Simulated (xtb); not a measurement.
# GFN-FF run of CH7NSiSn (SMILES C1[NH][SnH2][SiH2]1)

Aim: the solvation energy at fixed shape (ALPB, chcl3) of CH7NSiSn at GFN-FF, from 2 runs. 

The results are computed with xtb 6.7.1.

2 further runs of the same task are left out: 1 that didn't finish, 1 set aside as unsound or not needed.

## 1. The molecule

CH7NSiSn: 11 atoms, total charge 0, spin state singlet. SMILES: `C1[NH][SnH2][SiH2]1`. The shape comes from GFN2-xTB, which is rough for such elements, and wasn't checked as a minimum.

Bond lengths: C1–N2 1.453 Å, N2–Sn3 2.053 Å, C1–Si4 1.905 Å, Sn3–Si4 2.571 Å, C1–H5 1.097 Å, C1–H6 1.100 Å, N2–H7 1.006 Å, Sn3–H8 1.749 Å, Sn3–H9 1.724 Å, Si4–H10 1.459 Å, Si4–H11 1.461 Å. Some angles: C1–N2–Sn3 107.6°, N2–C1–Si4 103.6°, N2–Sn3–Si4 69.0°, C1–Si4–Sn3 77.5°, C1–N2–H7 113.3°, Sn3–N2–H7 133.1°, N2–C1–H5 110.6°, N2–C1–H6 113.1°, Si4–C1–H5 112.3°, Si4–C1–H6 110.9°.

## 2. A single-point energy at GFN-FF

The input, coord:

```
$coord
     -1.222728391678      1.997497205513     -0.146056932172  c
      1.456563102339      1.634083974486     -0.623590723865  n
      2.197770380201     -2.160145933060     -0.309726111826  sn
     -2.243180498976     -1.110781016055      1.358183960291  si
     -1.527749085454      3.619090090316      1.110365276308  h
     -2.314309790307      2.378768348418     -1.873266610080  h
      2.230935073688      3.029287669559     -1.658329160665  h
      3.005571606695     -3.448712382920     -3.243714892920  h
      5.122990832077     -2.229442190050      1.122761879685  h
     -2.409155144502     -1.200448520669      4.108018930540  h
     -4.296708084084     -2.509216142801      0.155354384705  h
$end
```

The run is started by

```bash
$ xtb coord --gff | tee out.txt
```

What it wrote, cut to the lines that bear on the results:

```text
* xtb version 6.7.1
[...]
         ::                     SUMMARY                     ::
         :::::::::::::::::::::::::::::::::::::::::::::::::::::
         :: total energy              -1.236237715806 Eh    ::
         :: gradient norm              0.050137285928 Eh/a0 ::
         ::.................................................::
         :: bond energy               -1.305686169065 Eh    ::
         :: angle energy               0.030960796703 Eh    ::
         :: torsion energy             0.005473123467 Eh    ::
         :: repulsion energy           0.063462024546 Eh    ::
         :: electrostat energy        -0.024876529944 Eh    ::
         :: dispersion energy         -0.005618597623 Eh    ::
         :: HB energy                  0.000000000000 Eh    ::
         :: XB energy                  0.000000000000 Eh    ::
         :: bonded atm energy          0.000047636110 Eh    ::
         :: external energy            0.000000000000 Eh    ::
         :: add. restraining           0.000000000000 Eh    ::
         :: total charge              -0.000000000000 e     ::
[...]
molecular dipole:
                 x           y           z       tot (Debye)
 q only:       -0.031      -0.320      -0.023       0.820
           -------------------------------------------------
          | TOTAL ENERGY               -1.236237715806 Eh   |
          | GRADIENT NORM               0.050137285928 Eh/α |
           -------------------------------------------------
########################################################################
[WARNING] Runtime exception occurred
-1- gfnff_setup: Could not read topology file.
########################################################################
[...]
```

Standard error:

```text
normal termination of xtb
```

It took 0.017 s on 1 thread of Intel Xeon 6975P-C (Granite Rapids), shared host.

## 3. A single-point energy at GFN-FF (ALPB chcl3)

coord is that of step 2.

The run is started by

```bash
$ xtb coord --sp --alpb chcl3 --gfnff | tee out.txt
```

What it wrote, cut to the lines that bear on the results:

```text
* xtb version 6.7.1
[...]
      * Solvation model:               ALPB
        Solvent                        chcl3
[...]
        Solvent mass                       1.1938E+02 g/mol
[...]
         ::                     SUMMARY                     ::
         :::::::::::::::::::::::::::::::::::::::::::::::::::::
         :: total energy              -1.243711414585 Eh    ::
         :: total w/o Gsolv           -1.236208950186 Eh    ::
         :: total w/o Gsasa/hb        -1.236756604757 Eh    ::
         :: gradient norm              0.050011920778 Eh/a0 ::
         ::.................................................::
         :: bond energy               -1.305686169065 Eh    ::
         :: angle energy               0.030960796703 Eh    ::
         :: torsion energy             0.005473123467 Eh    ::
         :: repulsion energy           0.063462024546 Eh    ::
         :: electrostat energy        -0.024847764325 Eh    ::
         :: dispersion energy         -0.005618597623 Eh    ::
         :: HB energy                  0.000000000000 Eh    ::
         :: XB energy                  0.000000000000 Eh    ::
         :: bonded atm energy          0.000047636110 Eh    ::
         :: external energy            0.000000000000 Eh    ::
[...]
molecular dipole:
                 x           y           z       tot (Debye)
 q only:       -0.043      -0.359      -0.019       0.921
           -------------------------------------------------
          | TOTAL ENERGY               -1.243711414585 Eh   |
          | GRADIENT NORM               0.050011920778 Eh/α |
           -------------------------------------------------
########################################################################
[WARNING] Runtime exception occurred
-1- gfnff_setup: Could not read topology file.
########################################################################
[...]
```

Standard error:

```text
normal termination of xtb
```

Run time: 0.017 s. Hardware: 1 thread of Intel Xeon 6975P-C (Granite Rapids), shared host.

## 4. Results

At GFN-FF:

| quantity | value |
| --- | --- |
| gas phase: steric energy (arbitrary zero) | -1.23624 Eh |
| gas phase: dipole moment (from atomic charges) | 0.82 D |
| gas phase: dispersion energy | -14.75 kJ/mol |
| ALPB, chcl3: steric energy (arbitrary zero) | -1.24371 Eh |
| ALPB, chcl3: dipole moment (from atomic charges) | 0.92 D |
| ALPB, chcl3: dispersion energy | -14.75 kJ/mol |
| ALPB, chcl3: solvent term in the energy | -19.7 kJ/mol |
| energy change from gas to solvent at fixed shape | -0.203 eV |

The solvent model (ALPB, chcl3) lowers the energy by 0.20 eV (−4.7 kcal/mol) at the same shape.
